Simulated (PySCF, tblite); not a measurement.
# C3H9AsSi: geometry, infrared bands and NMR shifts

Aim: predict the infrared bands and NMR shifts of C3H9AsSi (`C=C[Si@@H](C)[AsH2]`).

Computed with tblite 0.8.0 and PySCF 2.14.0, with density-fitted response routines of our own, on a single molecule in the gas phase. Atoms are numbered from 0 throughout.

**1. The molecule as given**

14 atoms, charge 0, multiplicity 1; geometry from: force field or distance geometry start.

Bonds of the start (Å): C0–C1 1.31, C1–Si2 1.84, Si2–C3 1.86, Si2–As4 2.30, C0–H5 1.10, C0–H6 1.10, C1–H7 1.10, Si2–H8 1.48, C3–H9 1.11, C3–H10 1.12, C3–H11 1.11, As4–H12 1.55, As4–H13 1.56.

**2. Geometry optimisation with GFN2-xTB**

What the job is given:

```
{"job": {"kind": "relax", "xc": "GFN2-xTB", "basis": "xTB"}, "charge": 0, "multiplicity": 1}
C     -2.454000    -0.468100     0.202200
C     -1.287800    -0.755300     0.737200
Si     0.284800    -0.094000     0.054500
C      0.554900     1.695600     0.485000
As     2.128100    -1.339000     0.632600
H     -3.337000    -0.907800     0.680000
H     -2.548000     0.184400    -0.675300
H     -1.214000    -1.399900     1.620500
H      0.135400    -0.148400    -1.418300
H     -0.249600     2.120800     1.126200
H      1.532200     1.814200     1.023000
H      0.674300     2.262400    -0.456900
H      2.348700    -2.485900    -0.380200
H      3.431300    -0.479500     0.627600
```

The run is started by

```
OMP_NUM_THREADS=1 python probes_run.py task.json out
```

The driver reads the jobs from task.json and runs them one after another.

**Question.** This job is followed by: GFN2-xTB harmonic vibrations, gas phase; GIAO PBE0/pcSseg-1 NMR shielding, non-relativistic, gas phase. What will the session give for the following? strongest single infrared mode (GFN2-xTB); zero-point energy (GFN2-xTB); 13C shifts against TMS (PBE0/pcSseg-1); 1H shifts against TMS (PBE0/pcSseg-1, means over atoms taken as alike); 29Si shifts against TMS (PBE0/pcSseg-1); 75As shifts against AsH3 (PBE0/pcSseg-1); surface potential, least and greatest.

**Answer**, as computed:

```
                                                              quantity                                   value
                             strongest single infrared mode (GFN2-xTB)                   1922 cm⁻¹, 692 km/mol
                                          zero-point energy (GFN2-xTB)                           63.1 kcal/mol
                                13C shifts against TMS (PBE0/pcSseg-1)                   145.9, 141.1, 1.1 ppm
1H shifts against TMS (PBE0/pcSseg-1, means over atoms taken as alike)  6.49, 6.39, 6.21, 5.12, 1.70, 0.35 ppm
                               29Si shifts against TMS (PBE0/pcSseg-1)                               -15.1 ppm
                              75As shifts against AsH3 (PBE0/pcSseg-1)                                  -9 ppm
                                 surface potential, least and greatest                      -0.59 V and 0.74 V
```

In words: Over 155 steps the energy fell by 0.920 eV; of the close pairs, As4–H13 changed most, 1.561 to 1.500 Å. All 36 modes are real, so the xTB geometry is a minimum. The strongest single mode, at 1922 cm⁻¹, moves mainly H13. GFN2-xTB is a fitted tight-binding method: band positions and strengths are rough. Its intensities can rank the bands wrongly. C1 (alkene CH) lies farthest downfield among carbon, at 145.9 ppm; as expected for a trigonal carbon in a double bond. The most deshielded hydrogen is H7 (hydrogen on an alkene CH), at 6.49 ppm: olefinic region. At PBE0/pcSseg-1: The largest span, 309 ppm, is at As4, where the paramagnetic term is -882 ppm. At PBE0/pcSseg-1, counted by nearest atom on the grid, the HOMO lies on As4 52 %; Si2 13 %, the LUMO on C0, C1 about 25 % each; Si2 8 %. Spin-orbit coupling is left out, which matters for shieldings and couplings at and beside the heavy atoms.

Wall time with 14 atoms in the input: PBE0/pcSseg-1 NMR shielding in PySCF, 35 s, on one thread of Arm Neoverse V1. The hosts were shared with other jobs, which can slow a run.
